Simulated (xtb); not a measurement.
# GFN2-xTB run of CH6FGeSi (SMILES C[Si](F)[GeH3])

Aim: an optimisation with harmonic vibrations of CH6FGeSi. 

The calculation is run with xtb 6.7.1.

3 further runs of the same task are left out: 1 that didn't finish, 2 set aside as unsound or not needed.

**1. The structure to begin with**

The species is CH6FGeSi (10 atoms), meant as a doublet with charge 0. As SMILES, `C[Si](F)[GeH3]`. The shape comes from a force field and isn't a relaxed structure. The run starts from this shape.

Bond lengths: C1–Si2 1.803 Å, Si2–F3 1.680 Å, Si2–Ge4 2.254 Å, C1–H5 1.118 Å, C1–H6 1.157 Å, C1–H7 1.113 Å, Ge4–H8 1.526 Å, Ge4–H9 1.620 Å, Ge4–H10 1.585 Å. Some angles: C1–Si2–F3 108.1°, C1–Si2–Ge4 111.3°, F3–Si2–Ge4 108.8°, Si2–C1–H5 113.6°, Si2–C1–H6 112.1°, Si2–C1–H7 111.9°, Si2–Ge4–H8 111.8°, Si2–Ge4–H9 110.5°, Si2–Ge4–H10 110.4°, H5–C1–H6 106.6°.

**2. An optimisation with harmonic vibrations at GFN2-xTB**

Input file xtb.inp:

```
$chrg 0
$spin 1
$end
```

Input file input.sdf:

```

     RDKit          3D

 10  9  0  0  0  0  0  0  0  0999 V2000
    0.1484    1.4442   -0.8118 C   0  0  0  0  0  0  0  0  0  0  0  0
    1.0346    0.0768   -0.0394 Si  0  0  0  0  0  3  0  0  0  0  0  0
    1.8050   -0.7969   -1.2494 F   0  0  0  0  0  0  0  0  0  0  0  0
   -0.3753   -1.2933    1.0628 Ge  0  0  0  0  0  4  0  0  0  0  0  0
    0.8117    2.1474   -1.3741 H   0  0  0  0  0  0  0  0  0  0  0  0
   -0.4280    2.0810   -0.0373 H   0  0  0  0  0  0  0  0  0  0  0  0
   -0.6133    1.0863   -1.5401 H   0  0  0  0  0  0  0  0  0  0  0  0
    0.3621   -2.4618    1.7115 H   0  0  0  0  0  0  0  0  0  0  0  0
   -1.1829   -0.4767    2.2049 H   0  0  0  0  0  0  0  0  0  0  0  0
   -1.4792   -1.8584    0.0758 H   0  0  0  0  0  0  0  0  0  0  0  0
  2  1  1  0
  3  2  1  0
  4  2  1  0
  5  1  1  0
  6  1  1  0
  7  1  1  0
  8  4  1  0
  9  4  1  0
 10  4  1  0
M  RAD  1   2   2
M  END
$$$$
```

Launch:

```console
$ xtb input.sdf --ohess --json -I xtb.inp --gfn 2 --parallel 1 > run.log 2> xtb.err
```

Log:

```text
* xtb version 6.7.1
[...]
          :  # basis functions                  34          :
[...]
          :  # electrons                        25          :
[...]
          :  Hamiltonian                  GFN2-xTB          :
[...]
          :  net charge                          0          :
          :  unpaired electrons                  1          :
[...]
   *** convergence criteria satisfied after 13 iterations ***
[...]
   *** GEOMETRY OPTIMIZATION CONVERGED AFTER 12 ITERATIONS ***
[...]
   *** convergence criteria satisfied after 3 iterations ***
[...]
         ::                     SUMMARY                     ::
         :::::::::::::::::::::::::::::::::::::::::::::::::::::
         :: total energy             -13.590152351435 Eh    ::
         :: gradient norm              0.000319255544 Eh/a0 ::
         :: HOMO-LUMO gap              3.176884324350 eV    ::
         ::.................................................::
         :: SCC energy               -13.685908933167 Eh    ::
         :: -> isotropic ES            0.021659915242 Eh    ::
         :: -> anisotropic ES         -0.000275294071 Eh    ::
         :: -> anisotropic XC          0.002559255260 Eh    ::
         :: -> dispersion             -0.005735650149 Eh    ::
         :: repulsion energy           0.095756581732 Eh    ::
         :: add. restraining           0.000000000000 Eh    ::
         :: total charge               0.000000000000 e     ::
         :::::::::::::::::::::::::::::::::::::::::::::::::::::
[...]
        13        1.0000           -0.3130597              -8.5188 (HOMO)
        14                         -0.1963114              -5.3419 (LUMO)
[...]
     #   Z          covCN         q      C6AA      α(0)
     1   6          3.648    -0.196    24.750     7.148
     2  14          2.510     0.476   176.603    29.118
     3   9          0.704    -0.284    12.150     4.116
     4  32          3.744     0.040   171.065    23.478
     5   1          0.925     0.041     2.441     2.443
     6   1          0.925     0.030     2.591     2.517
     7   1          0.925     0.043     2.412     2.429
     8   1          0.938    -0.054     4.186     3.199
     9   1          0.937    -0.067     4.526     3.326
    10   1          0.936    -0.028     3.594     2.964
[...]
     #   Z sym  total        # sym  WBO       # sym  WBO       # sym  WBO
 ---------------------------------------------------------------------------
     1   6      3.980 --     6      0.991     5      0.985     7      0.976
                             2      0.910
     2  14      3.053 --     3      1.109     1      0.910     4      0.866
     3   9      1.189 --     2      1.109
     4  32      3.614 --     9      0.888     8      0.884     2      0.866
                            10      0.861
     5   1      0.998 --     1      0.985
     6   1      0.999 --     1      0.991
     7   1      0.998 --     1      0.976
     8   1      0.997 --     4      0.884
     9   1      0.995 --     4      0.888
    10   1      0.998 --     4      0.861
 ---------------------------------------------------------------------------
molecular dipole:
                 x           y           z       tot (Debye)
 q only:        0.138       0.656       0.357
   full:       -0.279       0.631       0.090       1.768
molecular quadrupole (traceless):
[...]
 projected vibrational frequencies (cm⁻¹)
eigval :       -0.00    -0.00    -0.00    -0.00    -0.00     0.00
eigval :       24.20    98.51   108.84   142.42   204.68   316.24
eigval :      352.03   358.19   701.42   739.89   787.02   789.70
eigval :      816.64   874.42   883.07  1349.51  1465.78  1475.75
eigval :     1882.01  1985.75  2020.97  2998.44  3040.40  3041.11
 reduced masses (amu)
    1:     10.00    2:      4.83    3:      4.58    4:     10.06    5:     16.37    6:     11.86
    7:      1.07    8:      1.43    9:      1.80   10:      5.81   11:      4.45   12:      1.59
[...]
         ::                  THERMODYNAMIC                  ::
         :::::::::::::::::::::::::::::::::::::::::::::::::::::
         :: total free energy         -13.563224399402 Eh   ::
         ::.................................................::
         :: total energy              -13.590152351436 Eh   ::
         :: zero point energy           0.060273397919 Eh   ::
         :: G(RRHO) w/o ZPVE           -0.033345445886 Eh   ::
         :: G(RRHO) contrib.            0.026927952033 Eh   ::
         :::::::::::::::::::::::::::::::::::::::::::::::::::::
[...]
          | TOTAL ENERGY              -13.590152351436 Eh   |
          | TOTAL ENTHALPY            -13.520848620321 Eh   |
          | TOTAL FREE ENERGY         -13.563224399402 Eh   |
          | GRADIENT NORM               0.000319264060 Eh/α |
[...]
```

Standard error:

```text
normal termination of xtb
```

Run time: 0.32 s. Hardware: 1 thread of Arm Neoverse V1, shared host.

**3. Results**

At GFN2-xTB:

| quantity | value |
| --- | --- |
| total energy at the end | -13.59015 Eh |
| dipole moment | 1.77 D |
| HOMO energy (partly filled) | -8.52 eV |
| LUMO energy | -5.34 eV |
| dispersion energy | -15.06 kJ/mol |
| mean polarisability (D4 model) | 80.7 bohr³ |
| lowest harmonic wavenumber | 24 cm⁻¹ |
| highest harmonic wavenumber | 3041 cm⁻¹ |
| zero-point energy | 158.2 kJ/mol |

In words: At the final geometry: Bond lengths: C1–Si2 1.907 Å, Si2–F3 1.638 Å, Si2–Ge4 2.350 Å, C1–H5 1.086 Å, C1–H6 1.086 Å, C1–H7 1.089 Å, Ge4–H8 1.500 Å, Ge4–H9 1.502 Å, Ge4–H10 1.507 Å. Some angles: C1–Si2–F3 102.2°, C1–Si2–Ge4 115.3°, F3–Si2–Ge4 104.5°, Si2–C1–H5 111.9°, Si2–C1–H6 111.2°, Si2–C1–H7 109.7°, Si2–Ge4–H8 111.9°, Si2–Ge4–H9 109.9°, Si2–Ge4–H10 122.1°, H5–C1–H6 108.0°. All 24 modes are real, though the softest (24 cm⁻¹) is within numerical noise.
